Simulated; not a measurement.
# Ac: a line through an energy map, part 2 of 2

Aim: follow the energy of Ac (Fm-3m, No. 225; 1 atom in the cell) along one coordinate, volume per atom, with the other held at c/a of the conventional cell = 0.734.

DFT PBE, scalar-relativistic, plane waves, PAW. The steps go on from the part before.

## (9) Point (45.51 Å³, 0.734)

input.yaml

```yaml
crystal:
  lattice:
    - [0.0, 3.1409510274, 2.3064003394]
    - [3.1409510274, 0.0, 2.3064003394]
    - [3.1409510274, 3.1409510274, 0.0]
  atoms:
    - { symbol: Ac, position: [0.0, 0.0, 0.0] }
basis:
  ecutwfc: 600
  ecutrho_ratio: 5
kpoints:
  mp_grid: { grid: [16, 16, 16] }
hamiltonian:
  xc: pbe
scf:
  occupations: { method: gaussian, width: 0.15 }
output:
  forces: true
  stress: true
  eigenvalues: true
```

On the command line:

```sh
$ dft run input.yaml --threads 2 --pin off --max-ram 5120MiB --backend cpu --events-out ev --progress --plain --runs-dir out
```

What it wrote, cut to the lines that bear on the results:

```text
[...]
SCF converged after 6 iterations
Free energy (F): -16034.475911 eV
[...]
E sigma→0 (E₀):  -16034.458491 eV
Entropy (-TS):   -0.034840 eV (-34.840 meV/atom)
Fermi energy:    12.529229 eV
[...]
--- Forces (eV/Å), atoms counted from 1 ---
  atom   1  Ac     0.00000000     0.00000000     0.00000000
[...]
--- Stress (GPa, compression-positive) ---
       -0.266129       0.000000       0.000000
        0.000000      -0.266129       0.000000
        0.000000       0.000000       1.318623
  P = ⅓ Tr σ = 0.2621 GPa (2.621 kbar)
--- Band table (eV; the first three rows and the last of 349) ---
  k-point 0: bands = ["-62.3197", "-62.3159", "-62.3159", "-62.3109", "-62.3096", "-23.1164", "-2.2453", "-2.2453", "-2.2441", "8.3089", "13.9369", "13.9369", "14.2799", "15.6060", "15.7920"]
[...]
```

Wall time 9.3 s (2 threads of Arm Neoverse V2, shared host); peak memory 0.65 GiB.

On the map this point reads 117 meV/atom.

## (10) Changed: occupations.method tetrahedron_uncorrected, preconditioner kerker, accuracy high, ecutwfc left out, width left out

input.yaml, as its differences from that of step 9:

```diff
@@ -8,3 +8,2 @@
 basis:
-  ecutwfc: 600
   ecutrho_ratio: 5
@@ -15,6 +14,8 @@
 scf:
-  occupations: { method: gaussian, width: 0.15 }
+  occupations: { method: tetrahedron_uncorrected }
+  mixing: { preconditioner: kerker }
 output:
   forces: true
+  eigenvalues: true
   stress: true
-  eigenvalues: true
+accuracy: high
```

On the command line:

```sh
$ dft run input.yaml --threads 2 --pin off --max-ram 5120MiB --backend cpu --events-out ev --progress --plain --runs-dir out
```

What it wrote, cut to the lines that bear on the results:

```text
Warning: RAYON_NUM_THREADS=2 ignored (pool sized by the plan → 2); use --threads N
[...]
Pseudopotentials: kind: paw
Pseudopotential: Ac, paw, valence charge 21, recommended cutoff 590 eV (normal), Ac.paw
Functional definition: PBE
[...]
Crystal: 1 atoms, lattice volume = 45.508 Å³
Basis set: ecut = 590 eV, 1489 PW (Γ), exchange–correlation on 90×90×90 points (8 copies of the dense FFT grid, shifted against one another)
Bands: 15, of which v1, the nominal top of the filled ones, is band 11 counted from 1 (10 counted from 0)
Symmetry: 16 space group operations
Space group: I4/mmm (ITA 139), of the structure as read, at distance tolerance 3.6e-5 Å
k-points: 349 of 4096
[...]
SCF iter   1: F=—  HF=-16034.462763 eV  |F-HF|=—  |Δ(HF+E_count)|=         —  Δρ=8.61e-3  dr2=5.82e-2  ethr=3.10e-3  ⟨swp⟩=8.0  Hψ=37009  notcnv=0
[...]
SCF iter   8: F=-16034.443436 eV  HF=-16034.443436 eV  |F-HF|=3.64e-12  |Δ(HF+E_count)|=  1.93e-10  Δρ=1.91e-7  dr2=1.30e-11  ethr=1.00e-12  ⟨swp⟩=7.0  Hψ=25606  notcnv=0
[...]
SCF converged after 8 iterations
Free energy (F): -16034.443436 eV
[...]
E sigma→0 (E₀):  -16034.443436 eV
Entropy (-TS):   -0.000015 eV (-0.015 meV/atom)
Fermi energy:    12.530650 eV
[...]
--- Forces (eV/Å), atoms counted from 1 ---
  atom   1  Ac     0.00000000     0.00000000     0.00000000
[...]
--- Stress (GPa, compression-positive) ---
       -0.360603       0.000000       0.000000
        0.000000      -0.360603       0.000000
        0.000000       0.000000       1.626096
  P = ⅓ Tr σ = 0.3016 GPa (3.016 kbar)
--- Band table (eV; the first three rows and the last of 349) ---
  k-point 0: bands = ["-62.3211", "-62.3155", "-62.3155", "-62.3123", "-62.3086", "-23.1171", "-2.2471", "-2.2471", "-2.2426", "8.3088", "13.9371", "13.9371", "14.2792", "15.6051", "15.7919"]
[...]
```

Wall time 11 s (2 threads of Arm Neoverse V2, shared host); peak memory 0.68 GiB.

```tsv
run	ending	energy change	pressure (GPa)	gap (eV)	force (eV/Å)	cycles	time
step 9	converged	0	0.3	0.00	0.00	6	9.3 s
variant	converged	+15.1 meV/atom (σ→0)	0.3	0.00	0.00	8	11 s
```

Changing the smearing, mixing, accuracy level and cutoff moves the energy by +15.1 meV/atom (σ→0 values). More than one kind of setting changed, and this run alone doesn't tell their shares apart.

## (11) Grid point (46.72 Å³, 0.734)

input.yaml, as its differences from that of step 9:

```diff
@@ -2,5 +2,5 @@
   lattice:
-    - [0.0, 3.1409510274, 2.3064003394]
-    - [3.1409510274, 0.0, 2.3064003394]
-    - [3.1409510274, 3.1409510274, 0.0]
+    - [0.0, 3.1686154485, 2.3267143239]
+    - [3.1686154485, 0.0, 2.3267143239]
+    - [3.1686154485, 3.1686154485, 0.0]
   atoms:
```

On the command line:

```sh
$ dft run input.yaml --threads 2 --pin off --max-ram 5120MiB --backend cpu --events-out ev --progress --plain --runs-dir out
```

What it wrote, cut to the lines that bear on the results:

```text
Warning: RAYON_NUM_THREADS=2 ignored (pool sized by the plan → 2); use --threads N
[...]
Pseudopotentials: kind: paw
Pseudopotential: Ac, paw, valence charge 21, recommended cutoff 590 eV (normal), Ac.paw
Functional definition: PBE
[...]
Crystal: 1 atoms, lattice volume = 46.721 Å³
Basis set: ecut = 600 eV, 1537 PW (Γ), exchange–correlation on 72×72×90 points (8 copies of the dense FFT grid, shifted against one another)
Bands: 15, of which v1, the nominal top of the filled ones, is band 11 counted from 1 (10 counted from 0)
Symmetry: 16 space group operations
Space group: I4/mmm (ITA 139), of the structure as read, at distance tolerance 3.6e-5 Å
k-points: 349 of 4096
[...]
SCF iter   1: F=—  HF=-16034.493112 eV  |F-HF|=—  |Δ(HF+E_count)|=         —  Δρ=8.34e-3  dr2=5.69e-2  ethr=3.10e-3  ⟨swp⟩=7.7  Hψ=35062  notcnv=0
[...]
SCF iter   6: F=-16034.475376 eV  HF=-16034.475376 eV  |F-HF|=7.69e-9  |Δ(HF+E_count)|=   3.00e-8  Δρ=5.65e-6  dr2=9.68e-9  ethr=4.76e-10  ⟨swp⟩=9.3  Hψ=33594  notcnv=0
[...]
SCF converged after 6 iterations
Free energy (F): -16034.475376 eV
[...]
E sigma→0 (E₀):  -16034.457892 eV
Entropy (-TS):   -0.034968 eV (-34.968 meV/atom)
Fermi energy:    12.167642 eV
[...]
--- Forces (eV/Å), atoms counted from 1 ---
  atom   1  Ac     0.00000000     0.00000000     0.00000000
[...]
--- Stress (GPa, compression-positive) ---
       -0.897674       0.000000       0.000000
        0.000000      -0.897674       0.000000
        0.000000       0.000000       0.620751
  P = ⅓ Tr σ = -0.3915 GPa (-3.915 kbar)
--- Band table (eV; the first three rows and the last of 349) ---
  k-point 0: bands = ["-62.7495", "-62.7457", "-62.7457", "-62.7409", "-62.7395", "-23.5286", "-2.6923", "-2.6923", "-2.6910", "7.9690", "13.5472", "13.5472", "13.8806", "15.2498", "15.4303"]
[...]
```

Run time: 9.4 s. Hardware: 2 threads of Arm Neoverse V2, shared host; peak memory 0.66 GiB.

That is 118 meV/atom from the zero.

## (12) Grid point (47.94 Å³, 0.734)

input.yaml, as its differences from that of step 11:

```diff
@@ -2,5 +2,5 @@
   lattice:
-    - [0.0, 3.1686154485, 2.3267143239]
-    - [3.1686154485, 0.0, 2.3267143239]
-    - [3.1686154485, 3.1686154485, 0.0]
+    - [0.0, 3.195825585, 2.346694727]
+    - [3.195825585, 0.0, 2.346694727]
+    - [3.195825585, 3.195825585, 0.0]
   atoms:
```

On the command line:

```sh
$ dft run input.yaml --threads 2 --pin off --max-ram 5120MiB --backend cpu --events-out ev --progress --plain --runs-dir out
```

What it wrote, cut to the lines that bear on the results:

```text
Warning: RAYON_NUM_THREADS=2 ignored (pool sized by the plan → 2); use --threads N
[...]
Pseudopotentials: kind: paw
Pseudopotential: Ac, paw, valence charge 21, recommended cutoff 590 eV (normal), Ac.paw
Functional definition: PBE
[...]
Crystal: 1 atoms, lattice volume = 47.935 Å³
Basis set: ecut = 600 eV, 1569 PW (Γ), exchange–correlation on 72×72×90 points (8 copies of the dense FFT grid, shifted against one another)
Bands: 15, of which v1, the nominal top of the filled ones, is band 11 counted from 1 (10 counted from 0)
Symmetry: 16 space group operations
Space group: I4/mmm (ITA 139), of the structure as read, at distance tolerance 3.6e-5 Å
k-points: 349 of 4096
[...]
SCF iter   1: F=—  HF=-16034.486504 eV  |F-HF|=—  |Δ(HF+E_count)|=         —  Δρ=8.13e-3  dr2=5.64e-2  ethr=3.10e-3  ⟨swp⟩=7.7  Hψ=35132  notcnv=0
[...]
SCF iter   6: F=-16034.470150 eV  HF=-16034.470150 eV  |F-HF|=9.36e-9  |Δ(HF+E_count)|=  4.37e-10  Δρ=5.94e-6  dr2=9.87e-9  ethr=4.76e-10  ⟨swp⟩=9.6  Hψ=33930  notcnv=0
[...]
SCF converged after 6 iterations
Free energy (F): -16034.470150 eV
[...]
E sigma→0 (E₀):  -16034.452569 eV
Entropy (-TS):   -0.035162 eV (-35.162 meV/atom)
Fermi energy:    11.823178 eV
[...]
--- Forces (eV/Å), atoms counted from 1 ---
  atom   1  Ac     0.00000000    -0.00000000    -0.00000000
[...]
--- Stress (GPa, compression-positive) ---
       -1.461716       0.000000       0.000000
        0.000000      -1.461716       0.000000
        0.000000       0.000000      -0.007777
  P = ⅓ Tr σ = -0.9771 GPa (-9.771 kbar)
--- Band table (eV; the first three rows and the last of 349) ---
  k-point 0: bands = ["-63.1611", "-63.1573", "-63.1573", "-63.1526", "-63.1512", "-23.9243", "-3.1190", "-3.1190", "-3.1175", "7.6480", "13.1754", "13.1754", "13.4997", "14.9085", "15.0839"]
[...]
```

Run time: 9.9 s. Hardware: 2 threads of Arm Neoverse V2, shared host; peak memory 0.68 GiB.

On the map this point reads 123 meV/atom.

## (13) Grid point (49.15 Å³, 0.734)

input.yaml, as its differences from that of step 12:

```diff
@@ -2,5 +2,5 @@
   lattice:
-    - [0.0, 3.195825585, 2.346694727]
-    - [3.195825585, 0.0, 2.346694727]
-    - [3.195825585, 3.195825585, 0.0]
+    - [0.0, 3.2225800984, 2.3663405662]
+    - [3.2225800984, 0.0, 2.3663405662]
+    - [3.2225800984, 3.2225800984, 0.0]
   atoms:
```

On the command line:

```sh
$ dft run input.yaml --threads 2 --pin off --max-ram 5120MiB --backend cpu --events-out ev --progress --plain --runs-dir out
```

What it wrote, cut to the lines that bear on the results:

```text
[...]
SCF converged after 6 iterations
Free energy (F): -16034.460728 eV
[...]
E sigma→0 (E₀):  -16034.443002 eV
Entropy (-TS):   -0.035451 eV (-35.451 meV/atom)
Fermi energy:    11.494816 eV
[...]
--- Forces (eV/Å), atoms counted from 1 ---
  atom   1  Ac    -0.00000000    -0.00000000     0.00000000
[...]
--- Stress (GPa, compression-positive) ---
       -1.963862       0.000000       0.000000
        0.000000      -1.963862       0.000000
        0.000000       0.000000      -0.572344
  P = ⅓ Tr σ = -1.5000 GPa (-15.000 kbar)
--- Band table (eV; the first three rows and the last of 349) ---
  k-point 0: bands = ["-63.5553", "-63.5516", "-63.5516", "-63.5469", "-63.5455", "-24.3042", "-3.5264", "-3.5264", "-3.5249", "7.3446", "12.8205", "12.8205", "13.1361", "14.5814", "14.7244"]
[...]
```

Run time: 10 s. Hardware: 2 threads of Arm Neoverse V2, shared host; peak memory 0.68 GiB.

On the map this point reads 132 meV/atom.

## (14) Results

This closing draws on all 2 parts.

| volume per atom (Å³) | step | energy (meV/atom) | slope (meV/atom per Å³) | pressure (GPa) |
| --- | --- | --- | --- | --- |
| 41.87 | 3 | 150 | −16.9 | 2.70 |
| 43.08 | 6 | 133 | −11.2 | 1.80 |
| 44.29 | 8 | 122 | −6.2 | 0.99 |
| 45.51 | 9 | 117 | −1.6 | 0.26 |
| 46.72 | 11 | 118 | 2.4 | −0.39 |
| 47.94 | 12 | 123 | 6.1 | −0.98 |
| 49.15 | 13 | 132 | 9.4 | −1.50 |

Energies count from the relaxed crystal. Slopes come from the forces (and the stress, where the cell changes), not from differences of energies.

```tsv
run	outcome
step 4, run with ecutwfc 400 K (against step 3)	refused
step 7, run with chi_scale 0.0, accuracy low, ecutwfc left out (against step 6)	0.0 meV/atom
step 10, run with occupations.method tetrahedron_uncorrected, preconditioner kerker, accuracy high, ecutwfc left out, width left out (against step 9)	+15.1 meV/atom
```

In words: The lowest point of the line is at 45.51 Å³, 117 meV/atom from the zero. Energies and slopes round the minimum, fitted together, put the minimum at 45.981 Å³, with a curvature of about 3.4 meV/atom per (Å³)². V·d²E/dV² there is about 25 GPa, a bulk modulus under this line's constraint. The highest point computed, at 41.87 Å³, lies 32 meV/atom above the lowest. This is one cut through a surface in two coordinates; the map's lowest point lies off it. The runs treat Ac without spin-orbit coupling.
